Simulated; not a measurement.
# HfRe2: one candidate structure, part 3 of 3

Where does HfRe2 go from the start given, rutile type (P4_2/mnm, No. 136)?

DFT PBE, scalar-relativistic, plane waves, PAW. Earlier steps stand in the parts before.

## Step 5: Changing settings: occupations.width 0.001, n_extra_bands 2

Contents of input.yaml:

```yaml
crystal:
  lattice:
    - [5.211511805, 0.0, 0.0]
    - [0.0, 5.211511805, 0.0]
    - [0.0, 0.0, 5.007258692]
  atoms:
    - { symbol: Hf, position: [0.0, 0.0, 0.0] }
    - { symbol: Hf, position: [0.5, 0.5, 0.5] }
    - { symbol: Re, position: [0.3471815599, 0.3471815599, 0.0] }
    - { symbol: Re, position: [0.1528184401, 0.8471815599, 0.5] }
    - { symbol: Re, position: [0.6528184401, 0.6528184401, 0.0] }
    - { symbol: Re, position: [0.8471815599, 0.1528184401, 0.5] }
basis:
  ecutwfc: 420
kpoints:
  mp_grid: { grid: [8, 8, 8] }
hamiltonian:
  xc: pbe
scf:
  occupations: { method: gaussian, width: 0.001 }
  n_extra_bands: 2
output:
  forces: true
  eigenvalues: true
  stress: true
```

Run with:

```sh
$ dft run input.yaml --threads 1 --pin off --max-ram 2560MiB --backend cpu --events-out ev --progress --plain --runs-dir out
```

Standard output (excerpt; [...] marks lines left out):

```text
Warning: RAYON_NUM_THREADS=1 ignored (pool sized by the plan → 1); use --threads N
scf.n_extra_bands = 2 over 56 filled bands (N_el = 112.0): the run solves 58 bands
[...]
Pseudopotentials: kind: paw
Pseudopotential: Hf, paw, valence charge 26, recommended cutoff 420 eV (normal), Hf.paw
Pseudopotential: Re, paw, valence charge 15, recommended cutoff 420 eV (normal), Re.paw
Functional definition: PBE
[...]
Crystal: 6 atoms, lattice volume = 135.996 Å³
[...]
  atom   3  Re    -0.02735254    -0.02735254     0.00000000
  atom   4  Re     0.02735254    -0.02735254     0.00000000
  atom   5  Re     0.02735254     0.02735254     0.00000000
  atom   6  Re    -0.02735254     0.02735254     0.00000000
[...]
--- Stress (GPa, compression-positive) ---
       -0.162329       0.000000       0.000000
        0.000000      -0.162329       0.000000
        0.000000       0.000000       0.134491
  P = ⅓ Tr σ = -0.0634 GPa (-0.634 kbar)
--- Band table (eV; the first three rows and the last of 75) ---
[...]
```

It took 75 s on 1 thread of Arm Neoverse N1, shared host; peak memory 0.68 GiB.

```tsv
run	ending	energy change	pressure (GPa)	gap (eV)	force (eV/Å)	cycles	time
step 4	converged	0	0.0	0.00	0.01	-	5.5 min
variant	converged	+0.2 meV/atom (σ→0)	-0.1	0.00	0.04	8	75 s
```

Changing the smearing and band count moves the energy by +0.2 meV/atom (σ→0 values), and the largest force goes from 0.01 to 0.04 eV/Å.

## Step 6: Results

This closing draws on all 3 parts. Changes of volume or cell count from the first structure of part 1.

Formation energies count from the elements, computed with the same settings in runs not shown here.

```
                          quantity                                                                      value
                              cell  a = 5.212 Å, b = 5.212 Å, c = 5.007 Å, α = 90.00°, β = 90.00°, γ = 90.00°
                       space group                                                         P4_2/mnm (No. 136)
                            volume                                                              22.67 Å³/atom
                   gap on the mesh                                                               none (metal)
formation energy from the elements                                                             +1.970 eV/atom
```

The space group stayed P4_2/mnm, and from the first guess the volume went from 17.70 to 22.67 Å³/atom. The formation energy of +1.97 eV/atom is positive, so the elements lie lower than this structure; another structure of the compound can lie lower. The runs treat Hf, Re without spin-orbit coupling.
